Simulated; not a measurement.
# C6H5ClO3Ru: the cost of one run

Method: DFT PBE, Gaussian basis def2-tzvp.

**1. The system as given**

Bond lengths (14 of 17 bonds, heavy atoms first): Ru1–C2 2.260 Å, Ru1–C3 2.260 Å, Ru1–C4 2.170 Å, C2–C4 1.416 Å, C3–C4 1.416 Å, Ru1–C10 1.940 Å, C10–O11 1.140 Å, Ru1–C12 1.940 Å, C12–O13 1.140 Å, Ru1–C14 1.940 Å, C14–O15 1.140 Å, Ru1–Cl16 2.420 Å, C4–H5 1.080 Å, C2–H6 1.080 Å. Angles (14 of 42 angles, heavy atoms first): Ru1–C2–C4 67.9°, C2–Ru1–C3 66.0°, C2–Ru1–C4 37.2°, C2–Ru1–C10 173.7°, C2–Ru1–C12 107.7°, C2–Ru1–C14 90.0°, C2–Ru1–Cl16 90.0°, C3–Ru1–C4 37.2°, C3–Ru1–C10 107.7°, C3–Ru1–C12 173.7°, C3–Ru1–C14 90.0°, C3–Ru1–Cl16 90.0°, C4–Ru1–C10 137.3°, C4–Ru1–C12 137.3°.

Structure file:

```xyz
16

Ru    0.0000    0.0000    0.0000
C     2.2106    0.4699    0.0000
C     0.4699    2.2106    0.0000
C     1.4571    1.4571    0.6800
H     2.0304    2.0304    1.3935
H     2.6187    0.6917   -0.9750
H     2.8132   -0.2231    0.5685
H    -0.2231    2.8132    0.5685
H     0.6917    2.6187   -0.9750
C    -1.9304   -0.1930    0.0000
O    -3.0647   -0.3065    0.0000
C    -0.1930   -1.9304    0.0000
O    -0.3065   -3.0647    0.0000
C     0.0000    0.0000    1.9400
O     0.0000    0.0000    3.0800
Cl    0.0000    0.0000   -2.4200
```

**2. Relaxing the atoms: C6H5ClO3Ru**

Contents of input.yaml:

```yaml
relax:
  f_tol: 0.001
  max_steps: 200
crystal:
  periodic: [false, false, false]
  atoms:
    - { symbol: Ru, position_ang: [0.0, 0.0, 0.0] }
    - { symbol: C, position_ang: [2.21061, 0.46988, 0.0] }
    - { symbol: C, position_ang: [0.46988, 2.21061, 0.0] }
    - { symbol: C, position_ang: [1.45713, 1.45713, 0.68003] }
    - { symbol: H, position_ang: [2.03043, 2.03043, 1.39351] }
    - { symbol: H, position_ang: [2.61872, 0.69169, -0.97501] }
    - { symbol: H, position_ang: [2.81316, -0.22307, 0.56846] }
    - { symbol: H, position_ang: [-0.22307, 2.81316, 0.56846] }
    - { symbol: H, position_ang: [0.69169, 2.61872, -0.97501] }
    - { symbol: C, position_ang: [-1.93037, -0.19304, 0.0] }
    - { symbol: O, position_ang: [-3.06471, -0.30647, 0.0] }
    - { symbol: C, position_ang: [-0.19304, -1.93037, 0.0] }
    - { symbol: O, position_ang: [-0.30647, -3.06471, 0.0] }
    - { symbol: C, position_ang: [0.0, 0.0, 1.94] }
    - { symbol: O, position_ang: [0.0, 0.0, 3.08] }
    - { symbol: Cl, position_ang: [0.0, 0.0, -2.42] }
basis:
  gaussian: { orbitals: def2-tzvp }
hamiltonian:
  xc: pbe
```

Run with:

```
$ dft run input.yaml --threads 4 --pin off --max-ram 6144MiB --backend cpu --events-out ev --progress --plain --runs-dir out
```

**Question.** How long does this run take on 4 threads of Intel Xeon Platinum 8488C (Sapphire Rapids), shared host, and how much memory does it need?

About 87 s, with a peak of 0.92 GiB.
